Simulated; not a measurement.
# Cs2HO: the cost of one run

Method: DFT PBE, scalar-relativistic, plane waves, PAW.

8 further runs of the same task are left out: 1 that didn't finish, 7 set aside as unsound or not needed.

## 1. The starting structure

It takes space group P1 (No. 1, triclinic). Conventional cell: a = 5.332 Å, b = 5.332 Å, c = 22.353 Å, α = 90.00°, β = 90.00°, γ = 109.47°. Around Cs (site symmetry 1) lie 1 O at 2.80 Å. Around O (site symmetry 1) lie 1 H at 1.00 Å. H (site symmetry 1) is surrounded by 1 O at 1.00 Å.

Structure file:

```cif
data_structure
_symmetry_space_group_name_H-M 'P1'
_symmetry_Int_Tables_number 1
_cell_length_a 5.3318
_cell_length_b 5.3318
_cell_length_c 22.3534
_cell_angle_alpha 90.000
_cell_angle_beta 90.000
_cell_angle_gamma 109.471
_cell_volume 599.13
loop_
_atom_site_label
_atom_site_type_symbol
_atom_site_symmetry_multiplicity
_atom_site_Wyckoff_symbol
_atom_site_fract_x
_atom_site_fract_y
_atom_site_fract_z
_atom_site_occupancy
Cs1 Cs 1 a 0.50000 0.50000 0.17894 1
Cs2 Cs 1 a 0.00000 0.00000 0.37370 1
O1 O 1 a 0.00000 0.00000 0.49896 1
H1 H 1 a 0.04854 0.00000 0.54217 1
```

This is the geometry of the first run shown, built on a cell relaxed beforehand with the same method.

## 2. What is varied

Atoms count from 1 in the order of the input.

OH stands on one site of a rigid substrate while its tilt and height are varied at a fixed bond length.

- tilt of the O3-H4 axis from the surface normal: 7 values from 0 to 90 °
- height of O3 above the plane of Cs2: 6 values from 2.80 to 4.35 Å

Nothing else is relaxed. Points are written as (first, second).

## 3. The run at (15°, 2.80 Å)

The cell repeats along c, and a dipole correction in the vacuum removes the field between the copies.

Input file input.yaml:

```yaml
crystal:
  lattice:
    - [5.331823279, 0.0, 0.0]
    - [-1.7772744263, 5.0268911956, 0.0]
    - [0.0, 0.0, 22.3534154759]
  atoms:
    - { symbol: Cs, position: [0.5, 0.5, 0.1789435715] }
    - { symbol: Cs, position: [0.0, 0.0, 0.3736974998] }
    - { symbol: O, position: [0.0, 0.0, 0.4989579999], spin: 1.0 }
    - { symbol: H, position: [0.048542315, 0.0, 0.5421695541] }
basis:
  ecutwfc: 420
kpoints:
  mp_grid: { grid: [5, 5, 1] }
hamiltonian:
  xc: pbe
scf:
  occupations: { method: gaussian, width: 0.1 }
output:
  forces: true
  eigenvalues: true
  populations: true
magnetization:
  spin_polarized: true
efield:
  axis: 3
  dipole_correction: true
  ramp_width: 0.04
```

Run with:

```bash
> dft run input.yaml --threads 1 --pin off --max-ram 3072MiB --backend cpu --events-out ev --progress --plain --runs-dir out
```

Q: Estimate wall time and peak memory on 1 thread of Arm Neoverse V1, shared host.

About 99 s, with a peak of 0.71 GiB.
